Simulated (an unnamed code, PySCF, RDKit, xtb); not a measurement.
# Isomers of C5H9BN2, a sample narrowed down, part 2 of 2

Which of a sample of isomers of C5H9BN2 is the most stable in the gas at 298.15 K, and what are its properties? The sample is small against all isomers, and the most stable one of this formula need not be in it.

xtb, the unnamed code and PySCF; isolated molecules.

**11. c372a at CCSD(T)/def2-SVP**

Contents of input.yaml:

```yaml
crystal:
  periodic: [false, false, false]
  atoms:
    - {symbol: C, position_ang: [-2.550624, 2.710980, -1.033543]}
    - {symbol: C, position_ang: [-1.684025, 1.618934, -0.628309]}
    - {symbol: C, position_ang: [-0.954649, 0.698386, -0.285282]}
    - {symbol: C, position_ang: [0.680966, -2.488097, 1.081374]}
    - {symbol: C, position_ang: [1.888304, -1.764975, 0.453723]}
    - {symbol: B, position_ang: [-0.042777, -0.452011, 0.143387]}
    - {symbol: "N", position_ang: [-0.345545, -1.454613, 1.113845]}
    - {symbol: "N", position_ang: [1.268609, -0.721761, -0.352825]}
    - {symbol: H, position_ang: [-2.090732, 3.317840, -1.830695]}
    - {symbol: H, position_ang: [-2.767490, 3.381797, -0.185723]}
    - {symbol: H, position_ang: [-3.515516, 2.335658, -1.412920]}
    - {symbol: H, position_ang: [-1.271222, -1.695798, 1.442561]}
    - {symbol: H, position_ang: [0.921886, -2.888574, 2.081661]}
    - {symbol: H, position_ang: [0.376871, -3.346287, 0.445873]}
    - {symbol: H, position_ang: [2.533572, -1.337106, 1.249578]}
    - {symbol: H, position_ang: [2.512393, -2.455756, -0.139830]}
    - {symbol: H, position_ang: [1.862298, -0.061792, -0.837670]}
basis:
  gaussian:
    orbitals: def2-SVP
correlation:
  method: ccsd_t
  frozen_orbitals: {C: 1, B: 1, H: 0, "N": 1}
total_charge: 0
```

Run with:

```
$ dft run input.yaml --threads 4 --pin off --max-ram 7830MiB --events-out events.jsonl --progress --plain --runs-dir runs
```

The program printed, shortened:

```text
Warning: RAYON_NUM_THREADS=4 ignored (pool sized by the plan → 4); use --threads N
Functional definition: HF
  name "HF"
[...]
1628 factors; integrals over basis functions are off by at most 1.4e-3 eV
[...]
mean field -8924.20611501 eV, -327.9585256825 hartree, gradient 1.6e-6 eV, S^2 0.000000; 0 other end points of the search recorded, 0 dependent functions left out
8 core orbitals not correlated: weight in the atoms' cores, before any rotation towards them, 1.000 or more for the frozen orbitals, at most 0.000 for the correlated occupied ones
reference -8924.20611501 eV, -327.9585256825 hartree; 21, 21 occupied and 128, 128 virtual orbitals, 1628 factors
second order -29.26954232 eV of doubles, -0.00000000 eV of singles
cycle   1  -30.02621356 eV  change   -7.6e-1 eV  update   1.3e-1
[...]
cycle   9  -31.02649639 eV  change    1.2e-5 eV  update   3.9e-5
perturbative correction -1.11847815 eV, -0.0411033139 hartree
Total energy: -8956.35108956 eV, -329.1398317083 hartree
```

It took 48 s on 4 threads of Arm Neoverse V1, shared host; peak memory 1.7 GiB.

For c962b, c227a the log finds that unrestricted Hartree-Fock orbitals lie lower, a sign to watch the closed-shell reference there.

**12. Free energies and the winner**

Energies in kcal/mol from c962b; G adds the thermal terms to the CCSD(T)/def2-SVP + MP2/def2-TZVPP - MP2/def2-SVP energy. The columns left of the relaxed level are at the tight-binding geometries.

```csv
label,SMILES,spin,GFN2-xTB,HF/STO-3G,r2SCAN-D4/def2-SVP,"r2SCAN-D4/def2-SVP, relaxed",HF/def2-SVP,MP2/def2-SVP,CCSD(T)/def2-SVP + MP2/def2-TZVPP - MP2/def2-SVP,G,share at equilibrium,T1
c962b,C=C1C=CB(N)NC1,singlet,0.0,0.0,0.0,0.0,0.0,0.0,0.0,0.0,100.0 %,0.013
c372a,CC#CB1NCCN1,singlet,4.9,-6.5,20.8,20.1,15.7,14.8,18.6,16.8,< 0.1 %,0.013
c227a,N[BH2-][n+]1ccccc1,singlet,2.7,34.4,25.4,23.6,29.9,20.7,23.8,22.0,< 0.1 %,0.013
```

Lowest found: c962b, `C=C1C=CB(N)NC1`, a singlet. Some bond lengths: C1–C2 1.350 Å, C2–C3 1.461 Å, C3–C4 1.354 Å, C2–C5 1.515 Å, C4–B6 1.564 Å, B6–N7 1.419 Å, C5–N8 1.450 Å, B6–N8 1.423 Å, C1–H9 1.094 Å, C1–H10 1.094 Å, C3–H11 1.099 Å, C4–H12 1.098 Å, N7–H13 1.012 Å, N7–H14 1.011 Å, N8–H15 1.014 Å, C5–H16 1.114 Å. Some angles: C1–C2–C3 121.0°, C1–C2–C5 121.0°, C3–C2–C5 117.9°, C2–C3–C4 122.6°, C3–C4–B6 119.5°, C2–C5–N8 113.8°, C4–B6–N7 121.4°, C4–B6–N8 116.1°, N7–B6–N8 122.5°, C5–N8–B6 123.2°.

```xyz
17

C    -1.0191    2.1912   -0.8098
C    -0.6906    0.9276   -0.4645
C    -1.6028    0.1000    0.3210
C    -1.2279   -1.0791    0.8719
C     0.6040    0.3000   -0.9406
B     0.2568   -1.5522    0.7424
N     0.7301   -2.6993    1.4309
N     1.1025   -0.7460   -0.0690
H    -0.3339    2.8311   -1.3745
H    -1.9919    2.6120   -0.5374
H    -2.6097    0.5125    0.4750
H    -1.9707   -1.6307    1.4626
H     1.6899   -3.0190    1.4162
H     0.1401   -3.2303    2.0565
H     2.0588   -1.0211   -0.2624
H     0.4096   -0.0959   -1.9633
H     1.3609    1.0942   -1.0649
```

**13. Density, orbitals and dipole (PBE0/def2-SVPD)**

Contents of input.yaml:

```yaml
basis:
  gaussian: {orbitals: def2-SVPD}
crystal:
  periodic: [false, false, false]
  atoms:
    - symbol: C
      position_ang: [-1.019132, 2.191225, -0.809756]
    - symbol: C
      position_ang: [-0.690633, 0.927635, -0.464547]
    - symbol: C
      position_ang: [-1.602817, 0.100046, 0.320995]
    - symbol: C
      position_ang: [-1.227864, -1.079146, 0.871946]
    - symbol: C
      position_ang: [0.604035, 0.300048, -0.940632]
    - symbol: B
      position_ang: [0.256835, -1.552248, 0.742449]
    - symbol: "N"
      position_ang: [0.730077, -2.699336, 1.430926]
    - symbol: "N"
      position_ang: [1.102519, -0.746036, -0.069003]
    - symbol: H
      position_ang: [-0.333880, 2.831057, -1.374528]
    - symbol: H
      position_ang: [-1.991903, 2.611987, -0.537392]
    - symbol: H
      position_ang: [-2.609672, 0.512484, 0.474989]
    - symbol: H
      position_ang: [-1.970664, -1.630720, 1.462641]
    - symbol: H
      position_ang: [1.689938, -3.018984, 1.416185]
    - symbol: H
      position_ang: [0.140094, -3.230299, 2.056530]
    - symbol: H
      position_ang: [2.058806, -1.021055, -0.262424]
    - symbol: H
      position_ang: [0.409649, -0.095944, -1.963275]
    - symbol: H
      position_ang: [1.360924, 1.094203, -1.064853]
hamiltonian: {xc: {name: PBE0}}
output: {forces: true, orbitals: {seedname: orbitals}}
```

Run with:

```
$ dft run input.yaml --threads 4 --pin off --max-ram 7830MiB --events-out events.jsonl --progress --plain --runs-dir runs
```

The program printed, shortened:

```text
Warning: RAYON_NUM_THREADS=4 ignored (pool sized by the plan → 4); use --threads N
Functional definition: PBE0
  name "PBE0"
[...]
1930 factors; their error is unknown
[...]
mean field -8972.98935490 eV, -329.7512766821 hartree, gradient 2.2e-5 eV, S^2 0.000000; 0 other end points of the search recorded, 0 dependent functions left out
[...]
reference -8972.98939383 eV, -329.7512781126 hartree; 29, 29 occupied and 203, 203 virtual orbitals, 1930 factors
[...]
Atom 12 at     1.689938    -3.018984     1.416185 Å, force    -0.166875     0.042264    -0.003998 eV/Å
Atom 13 at     0.140094    -3.230299     2.056530 Å, force     0.094378     0.073836    -0.110429 eV/Å
Atom 14 at     2.058806    -1.021055    -0.262424 Å, force    -0.178597     0.048340     0.072231 eV/Å
Atom 15 at     0.409649    -0.095944    -1.963275 Å, force     0.028468     0.010256     0.142549 eV/Å
Atom 16 at     1.360924     1.094203    -1.064853 Å, force    -0.064756    -0.088393     0.049867 eV/Å
Dipole moment:     0.243958    -0.159240    -0.014022 e Å
```

Run time: 7.5 s. Hardware: 4 threads of Arm Neoverse V1, shared host; peak memory 0.81 GiB.

**14. Electronic excitations (TD-PBE0/def2-SVPD)**

An in-house driver calls PySCF's response routines at TD-PBE0/def2-SVPD; it has no typed input.

The program printed:

```text
coarse grid: 14224 points
cycle   1  E = -329.6414717364  dE =  9.859e-01  |g| = 5.148e-01  |ddm| = 7.757e+00
cycle   2  E = -329.6127873288  dE =  2.868e-02  |g| = 6.308e-01  |ddm| = 2.090e+00
cycle   3  E = -329.7092130827  dE = -9.643e-02  |g| = 9.585e-02  |ddm| = 1.153e+00
cycle   4  E = -329.7112250877  dE = -2.012e-03  |g| = 4.550e-02  |ddm| = 2.926e-01
cycle   5  E = -329.7117692125  dE = -5.441e-04  |g| = 1.318e-02  |ddm| = 1.078e-01
cycle   6  E = -329.7118121521  dE = -4.294e-05  |g| = 2.872e-03  |ddm| = 2.531e-02
cycle   7  E = -329.7118140790  dE = -1.927e-06  |g| = 7.540e-04  |ddm| = 9.675e-03
final grid: 137584 points
cycle   8  E = -329.7513149420  dE = -3.368e-05  |g| = 9.000e-03  |ddm| = 2.036e-01
cycle   9  E = -329.7513029304  dE =  1.201e-05  |g| = 1.154e-02  |ddm| = 4.323e-02
cycle  10  E = -329.7513350179  dE = -3.209e-05  |g| = 1.698e-03  |ddm| = 2.203e-02
cycle  11  E = -329.7513357520  dE = -7.341e-07  |g| = 2.823e-04  |ddm| = 3.052e-03
cycle  12  E = -329.7513357690  dE = -1.701e-08  |g| = 1.352e-04  |ddm| = 7.033e-04
cycle  13  E = -329.7513357735  dE = -4.482e-09  |g| = 2.786e-05  |ddm| = 2.741e-04
cycle  14  E = -329.7513357736  dE = -1.263e-10  |g| = 1.597e-05  |ddm| = 9.891e-05
converged SCF energy = -329.7513357736

Static polarisability (au): isotropic 93.874, principal 60.069 84.699 136.852

Singlet excitations
state   eV       nm        f      main configurations
  1   4.3522    284.9   0.03945   H->L 0.80, H-1->L 0.18
  2   5.1771    239.5   0.46013   H-1->L 0.79, H->L 0.17
  3   5.4658    226.8   0.00336   H->L+1 0.88, H-1->L+1 0.08
  4   5.9793    207.4   0.00314   H-1->L+1 0.79, H->L+2 0.09
  5   6.0624    204.5   0.01881   H-2->L 0.54, H-3->L 0.31, H->L+3 0.09
  6   6.2048    199.8   0.02415   H->L+3 0.70, H-3->L 0.25
  7   6.2072    199.7   0.00078   H->L+2 0.87
  8   6.4806    191.3   0.00495   H->L+4 0.84, H-1->L+2 0.10

Triplet excitations (Tamm-Dancoff, eV): 2.7712 4.2506 4.6339
```

The roots found:

```csv
excited state,energy (eV),strength
1,4.352,0.0394
2,5.177,0.4601
3,5.466,0.0034
4,5.979,0.0031
5,6.062,0.0188
6,6.205,0.0242
7,6.207,0.0008
8,6.481,0.0050
```

**15. NMR shieldings (GIAO PBE0/pcSseg-1)**

An in-house driver calls PySCF's response routines at GIAO PBE0/pcSseg-1; it has no typed input.

The program printed:

```text
coarse grid: 14224 points
cycle   1  E = -329.8120252247  dE =  1.064e+00  |g| = 5.307e-01  |ddm| = 3.759e+00
cycle   2  E = -329.7934999314  dE =  1.853e-02  |g| = 6.189e-01  |ddm| = 1.009e+00
cycle   3  E = -329.8816757902  dE = -8.818e-02  |g| = 9.544e-02  |ddm| = 5.876e-01
cycle   4  E = -329.8836016934  dE = -1.926e-03  |g| = 4.468e-02  |ddm| = 1.267e-01
cycle   5  E = -329.8841106276  dE = -5.089e-04  |g| = 1.327e-02  |ddm| = 4.695e-02
cycle   6  E = -329.8841525447  dE = -4.192e-05  |g| = 2.867e-03  |ddm| = 1.225e-02
cycle   7  E = -329.8841543193  dE = -1.775e-06  |g| = 8.454e-04  |ddm| = 3.477e-03
final grid: 137584 points
cycle   8  E = -329.9243666546  dE = -3.286e-05  |g| = 9.410e-03  |ddm| = 3.228e-02
cycle   9  E = -329.9243559317  dE =  1.072e-05  |g| = 1.173e-02  |ddm| = 1.856e-02
cycle  10  E = -329.9243875677  dE = -3.164e-05  |g| = 1.798e-03  |ddm| = 1.075e-02
cycle  11  E = -329.9243883730  dE = -8.053e-07  |g| = 2.890e-04  |ddm| = 1.576e-03
cycle  12  E = -329.9243883902  dE = -1.724e-08  |g| = 1.416e-04  |ddm| = 3.259e-04
cycle  13  E = -329.9243883949  dE = -4.706e-09  |g| = 2.683e-05  |ddm| = 1.306e-04
cycle  14  E = -329.9243883950  dE = -9.834e-11  |g| = 1.685e-05  |ddm| = 3.731e-05
converged SCF energy = -329.9243883950

GIAO shielding tensors (ppm)
atom      isotropic    diamagn.    paramagn.     s11        s22        s33       span
  0 C       65.134     250.898    -185.764    -34.164     82.665    146.901    181.065
  1 C       29.592     260.447    -230.855    -89.413     21.491    156.696    246.110
  2 C       31.434     251.572    -220.139    -86.650     40.861    140.090    226.740
  3 C       46.628     259.210    -212.582    -70.556     41.690    168.749    239.305
  4 C      134.935     242.752    -107.817    120.896    128.290    155.620     34.724
  5 B       77.987     193.942    -115.956     48.031     70.706    115.223     67.192
  6 N      203.049     315.285    -112.235    159.029    205.317    244.802     85.773
  7 N      193.429     320.003    -126.574    145.907    198.935    235.446     89.539
  8 H       26.084      30.090      -4.006     23.368     24.841     30.043      6.675
  9 H       26.121      29.977      -3.856     23.294     24.988     30.081      6.786
 10 H       24.358      31.531      -7.173     22.442     22.954     27.679      5.236
 11 H       25.383      30.882      -5.499     23.033     24.810     28.305      5.272
 12 H       29.427      29.822      -0.395     23.267     27.014     38.000     14.733
 13 H       29.186      29.410      -0.223     23.033     26.667     37.860     14.827
 14 H       29.434      32.396      -2.962     21.533     29.591     37.179     15.646
 15 H       27.007      28.999      -1.993     21.472     27.025     32.523     11.050
 16 H       27.440      30.558      -3.117     22.785     27.287     32.248      9.463
```

Isotropic shieldings (absolute, not shifts):

```csv
atoms,shielding (ppm)
C1,65.1
C2,29.6
C3,31.4
C4,46.6
C5,134.9
B6,78.0
N7,203.0
N8,193.4
H9,26.08
H10,26.12
H11,24.36
H12,25.38
H13,29.43
H14,29.19
H15,29.43
H16,27.01
H17,27.44
```

**16. The cation at the same geometry (PBE0/def2-SVPD)**

Contents of input.yaml:

```yaml
crystal:
  periodic: [false, false, false]
  atoms:
    - {symbol: C, position_ang: [-1.019132, 2.191225, -0.809756]}
    - {symbol: C, position_ang: [-0.690633, 0.927635, -0.464547]}
    - {symbol: C, position_ang: [-1.602817, 0.100046, 0.320995]}
    - {symbol: C, position_ang: [-1.227864, -1.079146, 0.871946]}
    - {symbol: C, position_ang: [0.604035, 0.300048, -0.940632]}
    - {symbol: B, position_ang: [0.256835, -1.552248, 0.742449]}
    - {symbol: N, position_ang: [0.730077, -2.699336, 1.430926]}
    - {symbol: "N", position_ang: [1.102519, -0.746036, -0.069003]}
    - {symbol: H, position_ang: [-0.333880, 2.831057, -1.374528]}
    - {symbol: H, position_ang: [-1.991903, 2.611987, -0.537392]}
    - {symbol: H, position_ang: [-2.609672, 0.512484, 0.474989]}
    - {symbol: H, position_ang: [-1.970664, -1.630720, 1.462641]}
    - {symbol: H, position_ang: [1.689938, -3.018984, 1.416185]}
    - {symbol: H, position_ang: [0.140094, -3.230299, 2.056530]}
    - {symbol: H, position_ang: [2.058806, -1.021055, -0.262424]}
    - {symbol: H, position_ang: [0.409649, -0.095944, -1.963275]}
    - {symbol: H, position_ang: [1.360924, 1.094203, -1.064853]}
basis:
  gaussian:
    orbitals: def2-SVPD
total_charge: 1
magnetization:
  spin_polarized: true
  initial_magnetization: 1
hamiltonian:
  xc: pbe0
```

Run with:

```
$ dft run input.yaml --threads 4 --pin off --max-ram 7830MiB --events-out events.jsonl --progress --plain --runs-dir runs
```

The program printed, shortened:

```text
Warning: RAYON_NUM_THREADS=4 ignored (pool sized by the plan → 4); use --threads N
[... 2 set-up lines as earlier in the session ...]
[...]
1930 factors; their error is unknown
[...]
mean field -8965.09126440 eV, -329.4610272098 hartree, gradient 2.6e-5 eV, S^2 0.771944; 2 other end points of the search recorded, 0 dependent functions left out
reference -8965.09130253 eV, -329.4610286107 hartree; 29, 28 occupied and 203, 204 virtual orbitals, 1930 factors
Total energy: -8965.09130253 eV, -329.4610286107 hartree
```

Run time: 13 s. Hardware: 4 threads of Arm Neoverse V1, shared host; peak memory 0.98 GiB.

Difference from the parent: 7.90 eV.

**17. The anion at the same geometry (PBE0/def2-SVPD)**

input.yaml, as its differences from that of step 16:

```diff
@@ -10,3 +10,3 @@
     - {symbol: N, position_ang: [0.730077, -2.699336, 1.430926]}
-    - {symbol: "N", position_ang: [1.102519, -0.746036, -0.069003]}
+    - {symbol: N, position_ang: [1.102519, -0.746036, -0.069003]}
     - {symbol: H, position_ang: [-0.333880, 2.831057, -1.374528]}
@@ -21,9 +21,6 @@
 basis:
-  gaussian:
-    orbitals: def2-SVPD
-total_charge: 1
-magnetization:
-  spin_polarized: true
-  initial_magnetization: 1
-hamiltonian:
-  xc: pbe0
+  gaussian: {orbitals: def2-SVPD}
+total_charge: -1
+magnetization: {spin_polarized: true, initial_magnetization: 1}
+hamiltonian: {xc: pbe0}
+scf: {lower_state_search: "off"}
```

Run with:

```
$ dft run input.yaml --threads 4 --pin off --max-ram 7830MiB --events-out events.jsonl --progress --plain --runs-dir runs
```

The program printed, shortened:

```text
Warning: RAYON_NUM_THREADS=4 ignored (pool sized by the plan → 4); use --threads N
[... 2 set-up lines as earlier in the session ...]
[...]
1930 factors; their error is unknown
[...]
mean field -8972.31614581 eV, -329.7265367043 hartree, gradient 3.4e-6 eV, S^2 0.758044; 0 other end points of the search recorded, 0 dependent functions left out
reference -8972.31620019 eV, -329.7265387025 hartree; 30, 29 occupied and 202, 203 virtual orbitals, 1930 factors
Total energy: -8972.31620019 eV, -329.7265387025 hartree
Checks for a lower state left out: stability, starts, cluster_reference, orbital_swaps, neighbouring_geometries, increment
```

Wall time 8.1 s (4 threads of Arm Neoverse V1, shared host); peak memory 0.89 GiB.

Parent less the species with the added electron: -0.67 eV. The extra electron isn't bound at this geometry, so the number measures the basis, not the molecule.

**18. The triplet at the same geometry (PBE0/def2-SVPD)**

input.yaml, as its differences from that of step 17:

```diff
@@ -10,3 +10,3 @@
     - {symbol: N, position_ang: [0.730077, -2.699336, 1.430926]}
-    - {symbol: N, position_ang: [1.102519, -0.746036, -0.069003]}
+    - {symbol: "N", position_ang: [1.102519, -0.746036, -0.069003]}
     - {symbol: H, position_ang: [-0.333880, 2.831057, -1.374528]}
@@ -21,6 +21,8 @@
 basis:
-  gaussian: {orbitals: def2-SVPD}
-total_charge: -1
-magnetization: {spin_polarized: true, initial_magnetization: 1}
-hamiltonian: {xc: pbe0}
-scf: {lower_state_search: "off"}
+  gaussian:
+    orbitals: def2-SVPD
+magnetization:
+  spin_polarized: true
+  initial_magnetization: 2
+hamiltonian:
+  xc: pbe0
```

Run with:

```
$ dft run input.yaml --threads 4 --pin off --max-ram 7830MiB --events-out events.jsonl --progress --plain --runs-dir runs
```

The program printed, shortened:

```text
Warning: RAYON_NUM_THREADS=4 ignored (pool sized by the plan → 4); use --threads N
[... 2 set-up lines as earlier in the session ...]
[...]
1930 factors; their error is unknown
[...]
mean field -8970.15795112 eV, -329.6472245121 hartree, gradient 4.8e-5 eV, S^2 2.009843; 2 other end points of the search recorded, 0 dependent functions left out
reference -8970.15799054 eV, -329.6472259609 hartree; 30, 28 occupied and 202, 204 virtual orbitals, 1930 factors
Total energy: -8970.15799054 eV, -329.6472259609 hartree
```

Run time: 12 s. Hardware: 4 threads of Arm Neoverse V1, shared host; peak memory 0.99 GiB.

It lies 2.83 eV above the singlet.

**19. What came out**

This closing draws on all 2 parts.

```
                                           quantity                                                                     value
                             lowest structure found                                                   C=C1C=CB(N)NC1, singlet
                                      next finalist                           CC#CB1NCCN1, singlet, 16.8 kcal/mol higher in G
          share at equilibrium, among the finalists                                                                   100.0 %
                                             funnel  44 starts, 33 minima at GFN2-xTB, 16 screening runs, 3 relaxed, 3 ranked
                     dipole moment (PBE0/def2-SVPD)                                                                    1.40 D
                       HOMO energy (PBE0/def2-SVPD)                                                                  -6.15 eV
                       LUMO energy (PBE0/def2-SVPD)                                                                  -1.01 eV
                     HOMO–LUMO gap (PBE0/def2-SVPD)                                                                   5.14 eV
              lowest excitation (TD-PBE0/def2-SVPD)                                                       4.35 eV (f = 0.039)
       strongest of the states computed, same level                                                       5.18 eV (f = 0.460)
lowest triplet excitation, same level, Tamm-Dancoff                                                                   2.77 eV
                         vertical ionisation energy                                                                   7.90 eV
                         vertical electron affinity                        -0.67 eV (unbound: the value depends on the basis)
                      vertical triplet less singlet                                                                  +2.83 eV
```

In words: The lowest structure found is `C=C1C=CB(N)NC1`. The margin of 16.8 kcal/mol over the next finalist is beyond the usual error of the last level; it says nothing of structures that weren't ranked. GFN2-xTB, r2SCAN-D4/def2-SVP, r2SCAN-D4/def2-SVP, relaxed, HF/def2-SVP and MP2/def2-SVP already put its bonding pattern lowest among the structures in one piece; HF/STO-3G favours the singlet CC#CB1NCCN1. 2 minima inside the window were never screened. The search is not exhaustive (a finite list of starts, one conformer a finalist), so a lower isomer can't be ruled out. Only 14 drawn patterns were tried, so whole families of isomers are missing, and the result ranks this sample alone. The lowest isomer need not be the one that is made and kept in a bottle, which depends on barriers.
